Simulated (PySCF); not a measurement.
# C₄HBF₂: core binding energies at several levels of theory, part 2 of 4

PySCF 2.14.0. Atoms count from 0. The steps go on from the part before.

## Step 4: Core holes by ΔSCF: PBE0, X2C

Job settings and geometry (Å):

```
{"job": {"kind": "xps", "xc": "PBE0"}, "charge": 0, "multiplicity": 1}
C      2.883510    -0.363796     1.089878
C      1.711381    -0.213910     0.799844
C      0.393507    -0.046029     0.472475
C     -0.785551     0.098272     0.178534
B     -2.253378     0.281031    -0.190834
F     -2.749597     1.476752    -0.429717
F     -3.063787    -0.752130    -0.283895
H      3.918895    -0.499343     1.345978
```

Method: delta-SCF UKS PBE0, pcX-2 on the ionised atom, pcseg-1 elsewhere, spin-free X2C.

Standard output:

```text
ground state, core basis on atom 0 (C), 134 functions
  cycle   1  E = -377.26535556  |g| = 5.70e-01
  cycle   2  E = -377.23646414  |g| = 7.39e-01
  cycle   3  E = -377.32486817  |g| = 7.12e-02
  cycle   4  E = -377.32574096  |g| = 3.20e-02
  cycle   5  E = -377.32591152  |g| = 2.17e-02
  cycle   6  E = -377.32602576  |g| = 1.64e-03
  cycle   7  E = -377.32602560  |g| = 2.68e-04
  E(ground) = -377.32608972 Eh
hole in C 1s of atom 0
  cycle   1  E = -366.05498135  |g| = 1.51e+00
  cycle   2  E = -364.46392240  |g| = 2.15e+00
  cycle   3  E = -366.30785002  |g| = 7.40e-01
  cycle   4  E = -366.50180628  |g| = 4.71e-01
  cycle   5  E = -366.60330030  |g| = 2.63e-01
  cycle   6  E = -366.63693202  |g| = 3.99e-02
  cycle   7  E = -366.63766346  |g| = 2.42e-02
  cycle   8  E = -366.63799109  |g| = 6.37e-03
  cycle   9  E = -366.63811006  |g| = 4.43e-03
  cycle  10  E = -366.63823743  |g| = 2.76e-03
  cycle  11  E = -366.63825755  |g| = 1.44e-03
  cycle  12  E = -366.63826171  |g| = 5.23e-04
  cycle  13  E = -366.63826299  |g| = 2.52e-04
  E(ion) = -366.63835874 Eh   <S^2> = 0.8288   hole on atom = 1.000   binding energy = 290.828 eV
ground state, core basis on atom 1 (C), 134 functions
  cycle   1  E = -377.32829684  |g| = 6.33e-02
  cycle   2  E = -377.32758497  |g| = 5.89e-02
  cycle   3  E = -377.32791885  |g| = 4.61e-02
  cycle   4  E = -377.32846606  |g| = 2.76e-03
  cycle   5  E = -377.32846810  |g| = 1.33e-04
  E(ground) = -377.32844188 Eh
hole in C 1s of atom 1
  cycle   1  E = -366.05426693  |g| = 1.52e+00
  cycle   2  E = -365.29026934  |g| = 1.84e+00
  cycle   3  E = -366.39959472  |g| = 6.83e-01
  cycle   4  E = -366.56618850  |g| = 3.06e-01
  cycle   5  E = -366.60674615  |g| = 1.03e-01
  cycle   6  E = -366.61027801  |g| = 5.41e-02
  cycle   7  E = -366.61217847  |g| = 1.08e-02
  cycle   8  E = -366.61236152  |g| = 5.54e-03
  cycle   9  E = -366.61253828  |g| = 3.63e-03
  cycle  10  E = -366.61265703  |g| = 1.66e-03
  cycle  11  E = -366.61266932  |g| = 1.11e-03
  cycle  12  E = -366.61267373  |g| = 5.83e-04
  cycle  13  E = -366.61267447  |g| = 2.16e-04
  E(ion) = -366.61267058 Eh   <S^2> = 0.8240   hole on atom = 1.000   binding energy = 291.591 eV
ground state, core basis on atom 2 (C), 134 functions
  cycle   1  E = -377.32802444  |g| = 6.14e-02
  cycle   2  E = -377.32792504  |g| = 2.97e-02
  cycle   3  E = -377.32784965  |g| = 3.38e-02
  cycle   4  E = -377.32810667  |g| = 1.04e-02
  cycle   5  E = -377.32813790  |g| = 3.43e-04
  cycle   6  E = -377.32813685  |g| = 1.77e-04
  E(ground) = -377.32812590 Eh
hole in C 1s of atom 2
  cycle   1  E = -366.04682676  |g| = 1.52e+00
  cycle   2  E = -365.23391792  |g| = 1.88e+00
  cycle   3  E = -366.41283681  |g| = 6.59e-01
  cycle   4  E = -366.56623252  |g| = 3.01e-01
  cycle   5  E = -366.60765770  |g| = 8.01e-02
  cycle   6  E = -366.61026346  |g| = 2.64e-02
  cycle   7  E = -366.61060930  |g| = 1.78e-02
  cycle   8  E = -366.61089248  |g| = 6.49e-03
  cycle   9  E = -366.61102353  |g| = 5.12e-03
  cycle  10  E = -366.61119067  |g| = 2.63e-03
  cycle  11  E = -366.61124447  |g| = 1.17e-03
  cycle  12  E = -366.61125091  |g| = 5.95e-04
  cycle  13  E = -366.61125319  |g| = 2.28e-04
  E(ion) = -366.61126781 Eh   <S^2> = 0.8330   hole on atom = 1.000   binding energy = 291.621 eV
ground state, core basis on atom 3 (C), 134 functions
  cycle   1  E = -377.32659028  |g| = 6.31e-02
  cycle   2  E = -377.32572380  |g| = 6.33e-02
  cycle   3  E = -377.32621221  |g| = 4.60e-02
  cycle   4  E = -377.32677140  |g| = 1.90e-03
  cycle   5  E = -377.32677280  |g| = 7.93e-04
  cycle   6  E = -377.32677181  |g| = 2.07e-04
  E(ground) = -377.32685129 Eh
hole in C 1s of atom 3
  cycle   1  E = -366.07451407  |g| = 1.52e+00
  cycle   2  E = -364.44715329  |g| = 2.19e+00
  cycle   3  E = -366.33067972  |g| = 7.32e-01
  cycle   4  E = -366.52872703  |g| = 4.44e-01
  cycle   5  E = -366.62124559  |g| = 2.53e-01
  cycle   6  E = -366.65222425  |g| = 3.86e-02
  cycle   7  E = -366.65288902  |g| = 2.20e-02
  cycle   8  E = -366.65317068  |g| = 5.63e-03
  cycle   9  E = -366.65325861  |g| = 3.77e-03
  cycle  10  E = -366.65335188  |g| = 2.26e-03
  cycle  11  E = -366.65336194  |g| = 1.07e-03
  cycle  12  E = -366.65336437  |g| = 4.70e-04
  E(ion) = -366.65345864 Eh   <S^2> = 0.8139   hole on atom = 1.000   binding energy = 290.438 eV
ground state, core basis on atom 4 (B), 134 functions
  cycle   1  E = -377.32653639  |g| = 5.24e-02
  cycle   2  E = -377.32651668  |g| = 3.15e-02
  cycle   3  E = -377.32661412  |g| = 2.12e-02
  cycle   4  E = -377.32668794  |g| = 1.12e-02
  cycle   5  E = -377.32672176  |g| = 1.61e-03
  cycle   6  E = -377.32672228  |g| = 1.58e-04
  E(ground) = -377.32683079 Eh
hole in B 1s of atom 4
  cycle   1  E = -369.60171750  |g| = 1.17e+00
  cycle   2  E = -367.59736073  |g| = 2.00e+00
  cycle   3  E = -369.57610181  |g| = 7.57e-01
  cycle   4  E = -369.89247377  |g| = 4.37e-01
  cycle   5  E = -369.98324823  |g| = 1.49e-01
  cycle   6  E = -369.99271230  |g| = 8.32e-02
  cycle   7  E = -369.99593636  |g| = 2.96e-02
  cycle   8  E = -369.99639044  |g| = 1.40e-02
  cycle   9  E = -369.99653388  |g| = 4.64e-03
  cycle  10  E = -369.99660599  |g| = 3.80e-03
  cycle  11  E = -369.99667884  |g| = 2.91e-03
  cycle  12  E = -369.99672108  |g| = 1.80e-03
  cycle  13  E = -369.99672815  |g| = 5.40e-04
  cycle  14  E = -369.99672911  |g| = 2.81e-04
  E(ion) = -369.99685517 Eh   <S^2> = 0.8532   hole on atom = 1.000   binding energy = 199.459 eV
ground state, core basis on atom 5 (F), 134 functions
  cycle   1  E = -377.37327264  |g| = 1.13e-01
  cycle   2  E = -377.37294929  |g| = 5.63e-02
  cycle   3  E = -377.37279714  |g| = 5.91e-02
  cycle   4  E = -377.37342262  |g| = 1.56e-02
  cycle   5  E = -377.37348767  |g| = 1.16e-03
  cycle   6  E = -377.37348750  |g| = 1.71e-04
  E(ground) = -377.37386510 Eh
hole in F 1s of atom 5
  cycle   1  E = -351.01749913  |g| = 2.60e+00
  cycle   2  E = -350.98808440  |g| = 2.03e+00
  cycle   3  E = -351.73500638  |g| = 5.51e-01
  cycle   4  E = -351.68954356  |g| = 5.96e-01
  cycle   5  E = -351.91250520  |g| = 7.86e-02
  cycle   6  E = -351.91331412  |g| = 7.08e-02
  cycle   7  E = -351.91575061  |g| = 2.66e-02
  cycle   8  E = -351.91608597  |g| = 3.81e-03
  cycle   9  E = -351.91609137  |g| = 1.62e-03
  cycle  10  E = -351.91609258  |g| = 4.23e-04
  E(ion) = -351.91652210 Eh   <S^2> = 0.7549   hole on atom = 1.000   binding energy = 692.730 eV
```

Wall time 30 s (1 thread of Arm Neoverse V2, shared host); peak memory 0.47 GiB.

The holes in one table. −ε is the ground-state orbital energy:

```tsv
hole	stands for	environment	ΔSCF (eV)	−ε (eV)	⟨S²⟩
C1s on C0	C0	terminal alkyne carbon	290.83	279.7	0.829
C1s on C1	C1	alkyne carbon	291.59	279.8	0.824
C1s on C2	C2	alkyne carbon	291.62	280.0	0.833
C1s on C3	C3	alkyne carbon	290.44	279.2	0.814
B1s on B4	B4	boron bonded to C, 2 F	199.46 (doubtful)	188.1	0.853
F1s on F5	F5, F6	fluorine bonded to B	692.73	675.4	0.755
```

Each hole run stands for the others of its class of like atoms.

Doubtful: the ion did not converge, its hole moved, or its ⟨S²⟩ is well above 0.75.

## Step 5: Core-electron binding energies: PBE, X2C

The job, as its differences from that of step 4:

```diff
@@ -1,2 +1,2 @@
-{"job": {"kind": "xps", "xc": "PBE0"}, "charge": 0, "multiplicity": 1}
+{"job": {"kind": "xps", "xc": "PBE"}, "charge": 0, "multiplicity": 1}
 C      2.883510    -0.363796     1.089878
```

Level: delta-SCF UKS PBE, pcX-2 on the ionised atom, pcseg-1 elsewhere, spin-free X2C.

Standard output:

```text
ground state, core basis on atom 0 (C), 134 functions
  cycle   1  E = -377.25309132  |g| = 6.22e-01
  cycle   2  E = -377.14449255  |g| = 1.03e+00
  cycle   3  E = -377.32481379  |g| = 1.53e-01
  cycle   4  E = -377.32823922  |g| = 8.80e-02
  cycle   5  E = -377.33014742  |g| = 4.31e-02
  cycle   6  E = -377.33064033  |g| = 9.85e-03
  cycle   7  E = -377.33065306  |g| = 6.45e-03
  cycle   8  E = -377.33066459  |g| = 7.38e-04
  cycle   9  E = -377.33066382  |g| = 2.38e-04
  E(ground) = -377.33074756 Eh
hole in C 1s of atom 0
  cycle   1  E = -366.07749968  |g| = 1.52e+00
  cycle   2  E = -363.13801055  |g| = 2.62e+00
  cycle   3  E = -365.95129322  |g| = 1.09e+00
  cycle   4  E = -366.41722761  |g| = 6.14e-01
  cycle   5  E = -366.45594108  |g| = 6.18e-01
  cycle   6  E = -366.65584821  |g| = 1.01e-01
  cycle   7  E = -366.65820601  |g| = 8.46e-02
  cycle   8  E = -366.66131300  |g| = 1.53e-02
  cycle   9  E = -366.66143364  |g| = 5.13e-03
  cycle  10  E = -366.66144477  |g| = 3.16e-03
  cycle  11  E = -366.66145097  |g| = 8.05e-04
  cycle  12  E = -366.66145303  |g| = 6.08e-04
  cycle  13  E = -366.66145387  |g| = 1.46e-04
  E(ion) = -366.66158119 Eh   <S^2> = 0.7903   hole on atom = 1.000   binding energy = 290.323 eV
ground state, core basis on atom 1 (C), 134 functions
  cycle   1  E = -377.33257644  |g| = 7.84e-02
  cycle   2  E = -377.33009578  |g| = 1.02e-01
  cycle   3  E = -377.33084496  |g| = 8.52e-02
  cycle   4  E = -377.33267902  |g| = 2.08e-02
  cycle   5  E = -377.33280816  |g| = 6.57e-03
  cycle   6  E = -377.33282083  |g| = 5.71e-04
  cycle   7  E = -377.33281994  |g| = 1.91e-04
  E(ground) = -377.33278260 Eh
hole in C 1s of atom 1
  cycle   1  E = -366.07500156  |g| = 1.53e+00
  cycle   2  E = -362.85664937  |g| = 2.73e+00
  cycle   3  E = -365.85216751  |g| = 1.11e+00
  cycle   4  E = -366.16809579  |g| = 8.78e-01
  cycle   5  E = -366.51120614  |g| = 4.78e-01
  cycle   6  E = -366.61248629  |g| = 1.96e-01
  cycle   7  E = -366.63291837  |g| = 7.82e-02
  cycle   8  E = -366.63478823  |g| = 4.86e-02
  cycle   9  E = -366.63584434  |g| = 8.35e-03
  cycle  10  E = -366.63588881  |g| = 3.57e-03
  cycle  11  E = -366.63590264  |g| = 1.31e-03
  cycle  12  E = -366.63590699  |g| = 9.19e-04
  cycle  13  E = -366.63590653  |g| = 7.10e-04
  cycle  14  E = -366.63590749  |g| = 2.73e-04
  E(ion) = -366.63590447 Eh   <S^2> = 0.7808   hole on atom = 1.000   binding energy = 291.077 eV
ground state, core basis on atom 2 (C), 134 functions
  cycle   1  E = -377.33228250  |g| = 7.63e-02
  cycle   2  E = -377.33129803  |g| = 6.60e-02
  cycle   3  E = -377.32988401  |g| = 9.53e-02
  cycle   4  E = -377.33221666  |g| = 2.75e-02
  cycle   5  E = -377.33243404  |g| = 8.08e-03
  cycle   6  E = -377.33245144  |g| = 6.95e-04
  cycle   7  E = -377.33245109  |g| = 3.01e-04
  E(ground) = -377.33243324 Eh
hole in C 1s of atom 2
  cycle   1  E = -366.07018985  |g| = 1.53e+00
  cycle   2  E = -364.35336048  |g| = 2.35e+00
  cycle   3  E = -366.23236100  |g| = 9.10e-01
  cycle   4  E = -366.42392824  |g| = 5.85e-01
  cycle   5  E = -366.49770945  |g| = 4.72e-01
  cycle   6  E = -366.62506906  |g| = 1.42e-01
  cycle   7  E = -366.63537691  |g| = 5.03e-02
  cycle   8  E = -366.63649879  |g| = 2.20e-02
  cycle   9  E = -366.63668825  |g| = 6.43e-03
  cycle  10  E = -366.63671884  |g| = 1.59e-03
  cycle  11  E = -366.63672534  |g| = 8.36e-04
  cycle  12  E = -366.63672768  |g| = 3.39e-04
  E(ion) = -366.63674727 Eh   <S^2> = 0.7817   hole on atom = 1.000   binding energy = 291.044 eV
ground state, core basis on atom 3 (C), 134 functions
  cycle   1  E = -377.33096865  |g| = 7.84e-02
  cycle   2  E = -377.32724085  |g| = 1.19e-01
  cycle   3  E = -377.32900695  |g| = 8.71e-02
  cycle   4  E = -377.33106614  |g| = 2.52e-02
  cycle   5  E = -377.33124673  |g| = 2.75e-03
  cycle   6  E = -377.33124816  |g| = 7.52e-04
  cycle   7  E = -377.33124967  |g| = 2.90e-04
  E(ground) = -377.33134236 Eh
hole in C 1s of atom 3
  cycle   1  E = -366.09556543  |g| = 1.53e+00
  cycle   2  E = -362.96464116  |g| = 2.72e+00
  cycle   3  E = -365.97537464  |g| = 1.08e+00
  cycle   4  E = -366.43820263  |g| = 5.96e-01
  cycle   5  E = -366.48031097  |g| = 6.02e-01
  cycle   6  E = -366.67061344  |g| = 9.30e-02
  cycle   7  E = -366.67203976  |g| = 8.20e-02
  cycle   8  E = -366.67509016  |g| = 1.44e-02
  cycle   9  E = -366.67518194  |g| = 6.59e-03
  cycle  10  E = -366.67519986  |g| = 2.39e-03
  cycle  11  E = -366.67520564  |g| = 6.90e-04
  cycle  12  E = -366.67520688  |g| = 4.55e-04
  E(ion) = -366.67532800 Eh   <S^2> = 0.7852   hole on atom = 1.000   binding energy = 289.965 eV
ground state, core basis on atom 4 (B), 134 functions
  cycle   1  E = -377.33074603  |g| = 6.27e-02
  cycle   2  E = -377.33052596  |g| = 4.57e-02
  cycle   3  E = -377.33059970  |g| = 3.91e-02
  cycle   4  E = -377.33073171  |g| = 2.72e-02
  cycle   5  E = -377.33094133  |g| = 5.39e-03
  cycle   6  E = -377.33094681  |g| = 2.39e-03
  cycle   7  E = -377.33094836  |g| = 3.19e-04
  E(ground) = -377.33109305 Eh
hole in B 1s of atom 4
  cycle   1  E = -369.62735930  |g| = 1.18e+00
  cycle   2  E = -365.87214476  |g| = 2.65e+00
  cycle   3  E = -369.29685977  |g| = 1.00e+00
  cycle   4  E = -369.59792830  |g| = 8.03e-01
  cycle   5  E = -369.97494461  |g| = 3.07e-01
  cycle   6  E = -369.95684905  |g| = 3.65e-01
  cycle   7  E = -370.02793062  |g| = 7.03e-02
  cycle   8  E = -370.03080526  |g| = 2.79e-02
  cycle   9  E = -370.03113748  |g| = 9.01e-03
  cycle  10  E = -370.03117240  |g| = 3.48e-03
  cycle  11  E = -370.03117925  |g| = 1.49e-03
  cycle  12  E = -370.03118150  |g| = 7.25e-04
  cycle  13  E = -370.03118176  |g| = 2.38e-04
  E(ion) = -370.03134940 Eh   <S^2> = 0.8032   hole on atom = 1.000   binding energy = 198.636 eV
ground state, core basis on atom 5 (F), 134 functions
  cycle   1  E = -377.37701636  |g| = 1.42e-01
  cycle   2  E = -377.37492975  |g| = 1.11e-01
  cycle   3  E = -377.37181815  |g| = 1.47e-01
  cycle   4  E = -377.37609273  |g| = 6.97e-02
  cycle   5  E = -377.37739273  |g| = 4.56e-03
  cycle   6  E = -377.37739573  |g| = 3.42e-03
  cycle   7  E = -377.37739688  |g| = 5.65e-04
  cycle   8  E = -377.37739964  |g| = 1.92e-04
  E(ground) = -377.37785761 Eh
hole in F 1s of atom 5
  cycle   1  E = -351.02904256  |g| = 2.61e+00
  cycle   2  E = -349.24693272  |g| = 2.81e+00
  cycle   3  E = -350.23089759  |g| = 1.52e+00
  cycle   4  E = -350.96200631  |g| = 1.23e+00
  cycle   5  E = -351.84664401  |g| = 3.73e-01
  cycle   6  E = -351.74140296  |g| = 6.01e-01
  cycle   7  E = -351.93060554  |g| = 7.63e-02
  cycle   8  E = -351.93343929  |g| = 3.59e-02
  cycle   9  E = -351.93394499  |g| = 2.18e-02
  cycle  10  E = -351.93418023  |g| = 5.91e-03
  cycle  11  E = -351.93420517  |g| = 1.26e-03
  cycle  12  E = -351.93420540  |g| = 7.75e-04
  cycle  13  E = -351.93420564  |g| = 9.26e-05
  E(ion) = -351.93473076 Eh   <S^2> = 0.7539   hole on atom = 1.000   binding energy = 692.343 eV
```

It took 15 s on 1 thread of Arm Neoverse V2, shared host; peak memory 0.47 GiB.

Binding energies by hole, beside the orbital energy of the ground state; the difference holds orbital relaxation and, for a density functional, its self-interaction error:

```tsv
hole	stands for	environment	ΔSCF (eV)	−ε (eV)	⟨S²⟩
C1s on C0	C0	terminal alkyne carbon	290.32	270.3	0.790
C1s on C1	C1	alkyne carbon	291.08	270.4	0.781
C1s on C2	C2	alkyne carbon	291.04	270.6	0.782
C1s on C3	C3	alkyne carbon	289.96	269.8	0.785
B1s on B4	B4	boron bonded to C, 2 F	198.64	180.3	0.803
F1s on F5	F5, F6	fluorine bonded to B	692.34	661.3	0.754
```

Each hole run stands for the others of its class of like atoms.

[end of part 2 of 4]
